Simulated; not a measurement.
# La3Al4As: a trial structure relaxed, part 3 of 3

Where does this trial cell of La3Al4As go when cell and atoms are let free?

DFT PBE, scalar-relativistic, plane waves, PAW. The steps go on from the part before.

**4. Relaxation on the finer mesh**

The end of the coarse run is made exact in the group found at a tolerance of 0.06 Å and reduced to its primitive cell.

input.yaml

```yaml
crystal:
  lattice:
    - [6.2112868814, 0.0, 0.0]
    - [0.0, 6.2112868814, 0.0]
    - [0.0, 0.0, 6.2112868814]
  atoms:
    - { symbol: La, position: [0.0, 0.5, 0.5] }
    - { symbol: La, position: [0.5, 0.0, 0.5] }
    - { symbol: La, position: [0.5, 0.5, 0.0] }
    - { symbol: Al, position: [0.5, 0.0, 0.0] }
    - { symbol: Al, position: [0.0, 0.5, 0.0] }
    - { symbol: Al, position: [0.0, 0.0, 0.5] }
    - { symbol: Al, position: [0.5, 0.5, 0.5] }
    - { symbol: As, position: [0.0, 0.0, 0.0] }
basis:
  ecutwfc: 420
kpoints:
  mp_grid: { grid: [6, 6, 6] }
hamiltonian:
  xc: pbe
scf:
  occupations: { method: gaussian, width: 0.1 }
output:
  forces: true
  stress: true
  eigenvalues: true
relax:
  adjacent_minimum: "off"
  f_tol: 0.01
  max_steps: 80
  cell: { stress_tol: 0.05 }
```

Started as:

```sh
dft run input.yaml --threads 1 --pin off --max-ram 2048MiB --backend cpu --events-out ev --progress --plain --runs-dir out
```

The program printed, cut to the lines that bear on the results:

```text
Warning: RAYON_NUM_THREADS=1 ignored (pool sized by the plan → 1); use --threads N
[...]
Pseudopotentials: kind: paw
Pseudopotential: La, paw, valence charge 11, recommended cutoff 420 eV (normal), La.paw
Pseudopotential: Al, paw, valence charge 3, recommended cutoff 420 eV (normal), Al.paw
Pseudopotential: As, paw, valence charge 15, recommended cutoff 420 eV (normal), As.paw
Functional definition: PBE
[...]
Crystal: 8 atoms, lattice volume = 239.632 Å³
[...]
  cell:  # Å, volume = 239.6320 Å³
    - [6.2112868814, 0.0, 0.0]
    - [0.0, 6.2112868814, 0.0]
    - [0.0, 0.0, 6.2112868814]
  atoms:
    - { symbol: La, position: [0.0, 0.5, 0.5] }
    - { symbol: La, position: [0.5, 0.0, 0.5] }
    - { symbol: La, position: [0.5, 0.5, 0.0] }
    - { symbol: Al, position: [0.5, 0.0, 0.0] }
    - { symbol: Al, position: [0.0, 0.5, 0.0] }
    - { symbol: Al, position: [0.0, 0.0, 0.5] }
    - { symbol: Al, position: [0.5, 0.5, 0.5] }
    - { symbol: As, position: [0.0, 0.0, 0.0] }
```

Wall time 24 s (1 thread of Intel Xeon Platinum 8488C (Sapphire Rapids), shared host); peak memory 0.69 GiB.

Step by step:

```csv
step,E - E(step 1) (eV/cell),largest force component (eV/Å),pressure (GPa),volume (Å³)
1,0.0000,0.0000,0.03,239.63
2,0.0000,0.0000,0.03,239.63
```

Step 1 is the start. Step 2 repeats the geometry before it on a plane-wave basis chosen anew for that cell, so its energy need not be comparable with the rows above.

|  | before | after | change |
| --- | --- | --- | --- |
| a (Å) | 6.211 | 6.211 | 0.0 % |
| b (Å) | 6.211 | 6.211 | 0.0 % |
| c (Å) | 6.211 | 6.211 | 0.0 % |
| volume (Å³/atom) | 29.95 | 29.95 | 0.0 % |
| shortest distance (Å) | 3.106 | 3.106 | 0.0 % |
| space group (0.01 Å) | Pm-3m | Pm-3m | same |

The run keeps the 48 symmetry operations of the start, so it could not have lowered the symmetry.

**5. Changing settings: mp_grid.grid [4, 4, 4]**

input.yaml: that of step 4 with these lines changed.

```diff
@@ -17,3 +17,3 @@
 kpoints:
-  mp_grid: { grid: [6, 6, 6] }
+  mp_grid: { grid: [4, 4, 4] }
 hamiltonian:
@@ -24,8 +24,3 @@
   forces: true
+  eigenvalues: true
   stress: true
-  eigenvalues: true
-relax:
-  adjacent_minimum: "off"
-  f_tol: 0.01
-  max_steps: 80
-  cell: { stress_tol: 0.05 }
```

Started as:

```sh
dft run input.yaml --threads 1 --pin off --max-ram 2048MiB --backend cpu --events-out ev --progress --plain --runs-dir out
```

The program printed, cut to the lines that bear on the results:

```text
Warning: RAYON_NUM_THREADS=1 ignored (pool sized by the plan → 1); use --threads N
[...]
Pseudopotentials: kind: paw
Pseudopotential: La, paw, valence charge 11, recommended cutoff 420 eV (normal), La.paw
Pseudopotential: Al, paw, valence charge 3, recommended cutoff 420 eV (normal), Al.paw
Pseudopotential: As, paw, valence charge 15, recommended cutoff 420 eV (normal), As.paw
Functional definition: PBE
[...]
Crystal: 8 atoms, lattice volume = 239.632 Å³
[...]
  atom   5  Al    -0.00000000     0.00000000     0.00000000
  atom   6  Al     0.00000000     0.00000000     0.00000000
  atom   7  Al     0.00000000     0.00000000    -0.00000000
  atom   8  As     0.00000000    -0.00000000     0.00000000
[...]
--- Stress (GPa, compression-positive) ---
        0.020044       0.000000       0.000000
       -0.000000       0.020044       0.000000
        0.000000       0.000000       0.020044
  P = ⅓ Tr σ = 0.0200 GPa (0.200 kbar)
--- Band table (eV; the first three rows and the last of 10) ---
[...]
```

Run time: 6.9 s. Hardware: 1 thread of Intel Xeon Platinum 8488C (Sapphire Rapids), shared host; peak memory 0.62 GiB.

```tsv
run	ending	energy change	pressure (GPa)	gap (eV)	force (eV/Å)	cycles	time
step 4	converged	0	0.0	0.00	0.00	-	24 s
variant	converged	+7.0 meV/atom	0.0	0.00	0.00	8	6.9 s
```

Changing the k-point mesh moves the energy by +7.0 meV/atom. Sampling errors of the energy have no fixed sign. The variant is not converged in its settings.

**6. What came out**

The summary covers parts 1 to 3. Changes of volume or cell count from the first structure of part 1.

| quantity | value |
| --- | --- |
| symmetry at the end (tolerance 0.05 Å) | space group Pm-3m (No. 221) |
| conventional cell | a = 6.211 Å, b = 6.211 Å, c = 6.211 Å, α = 90.00°, β = 90.00°, γ = 90.00° |
| volume | 29.95 Å³/atom |
| energy over the elements | +0.32 eV/atom |
| gap on the mesh | none (metal) |

The space group Pm-3m (No. 221) is kept, and the volume per atom grows by 33.1 % from the first guess. With a positive formation energy it can't be a ground state. No finished test with a distortion of lower symmetry is shown, so the end may be a saddle point. Spin-orbit coupling is left out for La.
